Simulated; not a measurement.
# SbAs: a single-point run

Aim: a sound single-point run of SbAs. The structure is shown as the input types it.

Computed with an electronic-structure code (density functional or hybrid calculation with the settings of its input, plane waves (as first typed), unless a step's input says otherwise).

## Step 1: The structure to begin with

Symmetry: R-3m, No. 166, trigonal system. Conventional cell: a = 4.086 Å, b = 4.086 Å, c = 10.150 Å, α = 90.00°, β = 90.00°, γ = 120.00°. Around Sb (site symmetry -3m) lie 6 As at 2.90 Å. As (site symmetry -3m) is surrounded by 6 Sb at 2.90 Å.

As a file:

```
Sb As
1.0
     2.04309    1.17958    3.38331
    -2.04309    1.17958    3.38331
     0.00000   -2.35916    3.38331
Sb As
1 1
Direct
  0.50000 0.50000 0.50000
  0.00000 0.00000 0.00000
```

## Step 2: Input and run

The input, input.yaml:

```yaml
crystal:
  lattice:
    - [2.0430915069, 1.1795794315, 3.383310089]
    - [-2.0430915069, 1.1795794315, 3.383310089]
    - [0.0, -2.359158863, 3.383310089]
  atoms:
    - { symbol: Sb, position: [0.5, 0.5, 0.5] }
    - { symbol: As, position: [0.0, 0.0, 0.0] }
kpoints:
  mp_grid: { grid: [6, 6, 6] }
hamiltonian:
  xc: pbe
scf:
  occupations: { method: fermi_dirac, width: 0.02 }
  n_extra_bands: 4
  max_iter: 1
output:
  forces: true
  stress: true
  eigenvalues: true
```

Command:

```
$ dft run input.yaml --threads 4 --pin off --max-ram 3686MiB --backend cpu --events-out ev --progress --plain --runs-dir out
```

**Question.** How will this run end, and is anything wrong with its input?

No self-consistency after 1 cycle. The density residual dr2 stood at 7.6e-4 eV (threshold 1.0e-7). Its numbers are not properties of the system.

The suspect setting: scf.max_iter is 1. The limit on iterations ended the loop before it was done.

Remedy: delete scf.max_iter (the default then holds).

The run behind this (2 atoms in its input, one SCF iteration) lasted 0.47 s of wall time on 4 threads (processor not recorded). The program was a development build.
